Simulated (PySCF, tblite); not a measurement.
# C₅H₉BrS₂Si: geometry, infrared bands and NMR shifts

What infrared bands and NMR shifts should C₅H₉BrS₂Si (`C/C(=C\Br)[SiH]1SCCS1`) show?

The runs use tblite 0.8.0 and PySCF 2.14.0, with density-fitted response routines of our own; the level of theory stands in each step. All values are computed, except where a source is named. Atoms count from 0, in the outputs and in this text.

## Step 1: The starting structure

18 atoms, charge 0, multiplicity 1; geometry from: force field or distance geometry start.

Bonds of the start (Å): C0–C1 1.50, C1–C2 1.32, C2–Br3 1.90, C1–Si4 1.81, Si4–S5 2.15, S5–C6 1.81, C6–C7 1.49, C7–S8 1.82, S8–Si4 2.17, C0–H9 1.11, C0–H10 1.13, C0–H11 1.08, C2–H12 1.08, Si4–H13 1.46, C6–H14 1.09, C6–H15 1.12, C7–H16 1.10, C7–H17 1.10.

## Step 2: Relaxing the molecule with GFN2-xTB

Job settings and geometry (Å):

```
{"job": {"kind": "relax", "xc": "GFN2-xTB", "basis": "xTB"}, "charge": 0, "multiplicity": 1}
C     -2.308100    -1.038900    -0.224000
C     -1.727600     0.338200    -0.094000
C     -2.405200     1.367800     0.373000
Br    -4.229000     1.226900     0.879500
Si     0.010700     0.576100    -0.549400
S      1.100400    -1.266200    -0.748700
C      2.439700    -1.009500     0.441200
C      2.751500     0.438800     0.600600
S      1.232300     1.305000     1.092600
H     -2.618600    -1.249400    -1.266800
H     -3.221100    -1.027100     0.444400
H     -1.666200    -1.844200     0.113800
H     -1.919600     2.326700     0.450000
H      0.255300     1.355400    -1.756000
H      2.285200    -1.522100     1.393100
H      3.345800    -1.462700    -0.027300
H      3.153400     0.915300    -0.308100
H      3.512300     0.576400     1.380200
```

Run with:

```
> OMP_NUM_THREADS=1 python probes_run.py task.json out
```

The driver reads the jobs from task.json and runs them one after another.

**Question.** This job is followed by: GFN2-xTB harmonic vibrations, gas phase; GIAO PBE0/pcSseg-1 NMR shielding, non-relativistic, gas phase. What will the session give for the following? strongest single infrared mode (GFN2-xTB); zero-point energy (GFN2-xTB); ¹³C shifts against TMS (PBE0/pcSseg-1, means over atoms taken as alike); ¹H shifts against TMS (PBE0/pcSseg-1, means over atoms taken as alike); ⁷⁹Br shifts against HBr (PBE0/pcSseg-1); ²⁹Si shifts against TMS (PBE0/pcSseg-1); ³³S shifts against CS2 (PBE0/pcSseg-1, means over atoms taken as alike).

As calculated:

| quantity | value |
| --- | --- |
| strongest single infrared mode (GFN2-xTB) | 2285 cm⁻¹, 194 km/mol |
| zero-point energy (GFN2-xTB) | 79.6 kcal/mol |
| ¹³C shifts against TMS (PBE0/pcSseg-1, means over atoms taken as alike) | 145.8, 140.2, 41.3, 20.6 ppm |
| ¹H shifts against TMS (PBE0/pcSseg-1, means over atoms taken as alike) | 6.59, 5.80, 2.97, 2.91, 2.27 ppm |
| ⁷⁹Br shifts against HBr (PBE0/pcSseg-1) | 506 ppm |
| ²⁹Si shifts against TMS (PBE0/pcSseg-1) | 19.3 ppm |
| ³³S shifts against CS2 (PBE0/pcSseg-1, means over atoms taken as alike) | -124 ppm |

**Reading.** The optimisation took 141 steps and gained 0.416 eV; among the close pairs (by a distance rule), C1–Si4 changed most, from 1.813 to 1.881 Å. No mode is imaginary among the 48: a minimum at this level. The strongest single mode, at 2285 cm⁻¹, moves mainly H13. Unscaled tight-binding wavenumbers are off by several per cent, some by more. Its intensities can rank the bands wrongly. C2 stands next to heavy halogen, whose spin-orbit shielding this run leaves out, so the computed shift lies too far downfield, most of all for carbon beside Br or I. The most deshielded hydrogen is H12 (hydrogen on an alkene CH), at 6.59 ppm: a vinylic proton, deshielded by the sp2 carbon and the C=C anisotropy. At PBE0/pcSseg-1: Shielding is most anisotropic at Br3 (span 1301 ppm, paramagnetic term -1005 ppm). Spin-orbit coupling is left out, which matters for shieldings and couplings at and beside the heavy atoms.

Wall-clock times with 18 atoms in the input: PBE0/pcSseg-1 NMR shielding in PySCF, 2 min, on one thread of Arm Neoverse N1. Time covers all that its run computed. The hosts were shared with other jobs, which can slow a run.
